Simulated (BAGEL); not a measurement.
# triplet C3H6Al− at 4 levels

We compute a comparison of 4 runs (ROHF/6-31G*, UHF/6-31G*, ROHF/cc-pVDZ, UHF/cc-pVDZ) of triplet C3H6Al−. 

Program for the calculation: BAGEL 1.2.2.

### 1 The molecule

C3H6Al−: 10 atoms, total charge -1, spin state triplet. SMILES of the parent species: `[AlH3-][C]1=CC1`. Geometry: a GFN2-xTB relaxation, a rough one for these elements and not checked as a minimum. That shape belongs to the parent species and isn't relaxed for this state.

Bond lengths: Al1–C2 2.029 Å, C2–C3 1.314 Å, C2–C4 1.549 Å, C3–C4 1.473 Å, Al1–H5 1.618 Å, Al1–H6 1.618 Å, Al1–H7 1.613 Å, C3–H8 1.068 Å, C4–H9 1.091 Å, C4–H10 1.091 Å. Some angles: Al1–C2–C3 155.4°, Al1–C2–C4 143.3°, C3–C2–C4 61.3°, C2–C3–C4 67.2°, C2–C4–C3 51.5°, C2–Al1–H5 108.9°, C2–Al1–H6 108.9°, C2–Al1–H7 109.2°, C2–C3–H8 151.3°, C4–C3–H8 141.5°.

### 2 A single-point energy at ROHF/6-31G(d) (density fitting with qzvpp-jkfit, spherical functions) (run 1)

Input file job.json:

```json
{ "bagel": [

{
  "title": "molecule",
  "basis": "6-31gs.json",
  "df_basis": "qzvpp-jkfit",
  "angstrom": true,
  "geometry": [
    { "atom": "Al", "xyz": [   -1.091110,    1.158810,   -0.837160 ] },
    { "atom": "C", "xyz": [   -0.030720,   -0.278840,    0.125260 ] },
    { "atom": "C", "xyz": [    0.148950,   -1.443670,    0.707130 ] },
    { "atom": "C", "xyz": [    1.375260,   -0.628780,    0.672720 ] },
    { "atom": "H", "xyz": [   -1.659470,    0.550000,   -2.223940 ] },
    { "atom": "H", "xyz": [   -2.320090,    1.623360,    0.106490 ] },
    { "atom": "H", "xyz": [   -0.126370,    2.415960,   -1.139820 ] },
    { "atom": "H", "xyz": [   -0.215500,   -2.391790,    1.037480 ] },
    { "atom": "H", "xyz": [    1.739100,   -0.136830,    1.576080 ] },
    { "atom": "H", "xyz": [    2.179960,   -0.868220,   -0.024240 ] }
  ]
},
{
  "title": "rohf",
  "charge": -1,
  "nopen": 2
},
{
  "title": "print",
  "file": "orbitals.molden",
  "orbitals": true
}

]}
```

The basis set 6-31G* is read from a file made from the Basis Set Exchange's data (not shown).

On the command line:

```
$ BAGEL_NUM_THREADS=1 BAGEL job.json > job.out
```

Log:

```text
* using 1 threads per process

  ===============================================================
  ===============================================================

  *** Geometry ***

  { "atom" : "Al", "xyz" : [     -2.061899,      2.189834,     -1.582003 ] },
  { "atom" : "C", "xyz" : [     -0.058052,     -0.526931,      0.236707 ] },
  { "atom" : "C", "xyz" : [      0.281475,     -2.728141,      1.336282 ] },
[... 6 lines of this table left out ...]
  { "atom" : "H", "xyz" : [      4.119527,     -1.640698,     -0.045807 ] },

  Number of auxiliary basis functions:      461

  Since a DF basis is specified, we compute 2- and 3-index integrals:
    o Being stored without compression. Storage requirement is 0.019 GB

  Number of basis functions:       72
  Number of electrons      :       37

    * METHOD: MOLECULE                             0.21

  *** Open-shell HF ***

  === Nuclear Repulsion ===
   129.9444129463

      * DIIS with orbital gradients will be used.

  === ROHF iteration (6-31gs.json) ===
      0       -358.60112025          0.03511495           0.08
      1       -358.73729125          0.01887684           0.08
      2       -358.77272587          0.01029232           0.08
[... 13 lines of this table left out ...]
     16       -358.78491662          0.00000001           0.08
    * SCF iteration converged.

    * S^2 (ROHF) is 2.0000

    * Permanent dipole moment:
           (   -1.451547,     1.825982,    -1.242923) a.u.

    * METHOD: ROHF                                 1.50

    * METHOD: PRINT                                0.01

  ===============================================================
```

Wall time 1.9 s (1 thread of Arm Neoverse V1, shared host); peak memory 0.099 GiB.

### 3 The energy at UHF/6-31G(d) (density fitting with qzvpp-jkfit, spherical functions) (run 2)

Input file input.json:

```json
{ "bagel" : [

{
  "title" : "molecule",
  "basis" : "6-31gs.json",
  "df_basis" : "qzvpp-jkfit",
  "angstrom" : true,
  "geometry" : [
    { "atom" : "Al", "xyz" : [      -1.091110,       1.158810,      -0.837160 ] },
    { "atom" : "C", "xyz" : [      -0.030720,      -0.278840,       0.125260 ] },
    { "atom" : "C", "xyz" : [       0.148950,      -1.443670,       0.707130 ] },
    { "atom" : "C", "xyz" : [       1.375260,      -0.628780,       0.672720 ] },
    { "atom" : "H", "xyz" : [      -1.659470,       0.550000,      -2.223940 ] },
    { "atom" : "H", "xyz" : [      -2.320090,       1.623360,       0.106490 ] },
    { "atom" : "H", "xyz" : [      -0.126370,       2.415960,      -1.139820 ] },
    { "atom" : "H", "xyz" : [      -0.215500,      -2.391790,       1.037480 ] },
    { "atom" : "H", "xyz" : [       1.739100,      -0.136830,       1.576080 ] },
    { "atom" : "H", "xyz" : [       2.179960,      -0.868220,      -0.024240 ] }
  ]
},

{ "title" : "uhf", "charge" : -1, "nopen" : 2 },

{ "title" : "print", "file" : "orbitals.molden", "orbitals" : true }

]}
```

The basis set 6-31G* is read from a file made from the Basis Set Exchange's data (not shown).

On the command line:

```
$ BAGEL_NUM_THREADS=1 BAGEL input.json > input.out
```

Log:

```text
* using 1 threads per process

  ===============================================================
  ===============================================================

  *** Geometry ***

  { "atom" : "Al", "xyz" : [     -2.061899,      2.189834,     -1.582003 ] },
  { "atom" : "C", "xyz" : [     -0.058052,     -0.526931,      0.236707 ] },
  { "atom" : "C", "xyz" : [      0.281475,     -2.728141,      1.336282 ] },
[... 6 lines of this table left out ...]
  { "atom" : "H", "xyz" : [      4.119527,     -1.640698,     -0.045807 ] },

  Number of auxiliary basis functions:      461

  Since a DF basis is specified, we compute 2- and 3-index integrals:
    o Being stored without compression. Storage requirement is 0.019 GB

  Number of basis functions:       72
  Number of electrons      :       37

    * METHOD: MOLECULE                             0.21

  *** Open-shell HF ***

  === Nuclear Repulsion ===
   129.9444129463

      * DIIS with orbital gradients will be used.

  === UHF iteration (6-31gs.json) ===
      0       -358.60112025          0.03511495           0.08
      1       -358.74609349          0.01853153           0.08
      2       -358.78153838          0.00995206           0.08
[... 16 lines of this table left out ...]
     19       -358.79391831          0.00000001           0.08
    * SCF iteration converged.

    * S^2 (UHF) is 2.0286

    * Permanent dipole moment:
           (   -1.449447,     1.818421,    -1.238536) a.u.

    * METHOD: UHF                                  1.73

    * METHOD: PRINT                                0.01

  ===============================================================
```

It took 2.1 s on 1 thread of Arm Neoverse V1, shared host; peak memory 0.099 GiB.

Run 3 isn't shown in full; the table further down has it.

### 4 A single-point energy at UHF/cc-pVDZ (density fitting with qzvpp-jkfit) (run 4)

Input file hf.json:

```json
{ "bagel" : [

{
  "title" : "molecule",
  "basis" : "cc-pvdz.json",
  "df_basis" : "qzvpp-jkfit",
  "angstrom" : true,
  "geometry" : [
    { "atom" : "Al", "xyz" : [   -1.091110,    1.158810,   -0.837160 ] },
    { "atom" : "C", "xyz" : [   -0.030720,   -0.278840,    0.125260 ] },
    { "atom" : "C", "xyz" : [    0.148950,   -1.443670,    0.707130 ] },
    { "atom" : "C", "xyz" : [    1.375260,   -0.628780,    0.672720 ] },
    { "atom" : "H", "xyz" : [   -1.659470,    0.550000,   -2.223940 ] },
    { "atom" : "H", "xyz" : [   -2.320090,    1.623360,    0.106490 ] },
    { "atom" : "H", "xyz" : [   -0.126370,    2.415960,   -1.139820 ] },
    { "atom" : "H", "xyz" : [   -0.215500,   -2.391790,    1.037480 ] },
    { "atom" : "H", "xyz" : [    1.739100,   -0.136830,    1.576080 ] },
    { "atom" : "H", "xyz" : [    2.179960,   -0.868220,   -0.024240 ] }
  ]
},
{ "title" : "uhf", "charge" : -1, "nopen" : 2 },
{ "title" : "print", "file" : "orbitals.molden", "orbitals" : true }

]}
```

The basis set cc-pVDZ is read from a file made from the Basis Set Exchange's data (not shown).

On the command line:

```
$ BAGEL_NUM_THREADS=1 BAGEL hf.json > hf.out
```

Log:

```text
* using 1 threads per process

  ===============================================================
  ===============================================================

  *** Geometry ***

  { "atom" : "Al", "xyz" : [     -2.061899,      2.189834,     -1.582003 ] },
  { "atom" : "C", "xyz" : [     -0.058052,     -0.526931,      0.236707 ] },
  { "atom" : "C", "xyz" : [      0.281475,     -2.728141,      1.336282 ] },
[... 6 lines of this table left out ...]
  { "atom" : "H", "xyz" : [      4.119527,     -1.640698,     -0.045807 ] },

  Number of auxiliary basis functions:      461

  Since a DF basis is specified, we compute 2- and 3-index integrals:
    o Being stored without compression. Storage requirement is 0.030 GB

  Number of basis functions:       90
  Number of electrons      :       37

    * METHOD: MOLECULE                             0.23

  *** Open-shell HF ***

  === Nuclear Repulsion ===
   129.9444129463

      * DIIS with orbital gradients will be used.

  === UHF iteration (cc-pvdz.json) ===
      0       -358.58565457          0.03127637           0.10
      1       -358.74990158          0.01949423           0.10
      2       -358.80063120          0.01062162           0.11
[... 16 lines of this table left out ...]
     19       -358.81996963          0.00000001           0.11
    * SCF iteration converged.

    * S^2 (UHF) is 2.0280

    * Permanent dipole moment:
           (   -1.448459,     1.798284,    -1.229193) a.u.

    * METHOD: UHF                                  2.30

    * METHOD: PRINT                                0.02

  ===============================================================
```

Run time: 2.7 s. Hardware: 1 thread of Arm Neoverse V1, shared host; peak memory 0.12 GiB.

### 5 All runs side by side

```
run                                                                level  energy (Eh)   ⟨S²⟩  wall time
  1  ROHF/6-31G* (density fitting with qzvpp-jkfit, spherical functions)  -358.784917  2.000      1.9 s
  2   UHF/6-31G* (density fitting with qzvpp-jkfit, spherical functions)  -358.793918  2.029      2.1 s
  3                      ROHF/cc-pVDZ (density fitting with qzvpp-jkfit)  -358.811049  2.000      2.6 s
  4                       UHF/cc-pVDZ (density fitting with qzvpp-jkfit)  -358.819970  2.028      2.7 s
```

### 6 Outcome

| quantity | value |
| --- | --- |
| run 4: total energy | -358.81997 Eh |
| run 4: ⟨S²⟩ | 2.028 |

In words: Over the runs the total energy spans 0.954 eV. All runs together took 9.2 s, the longest 2.7 s.
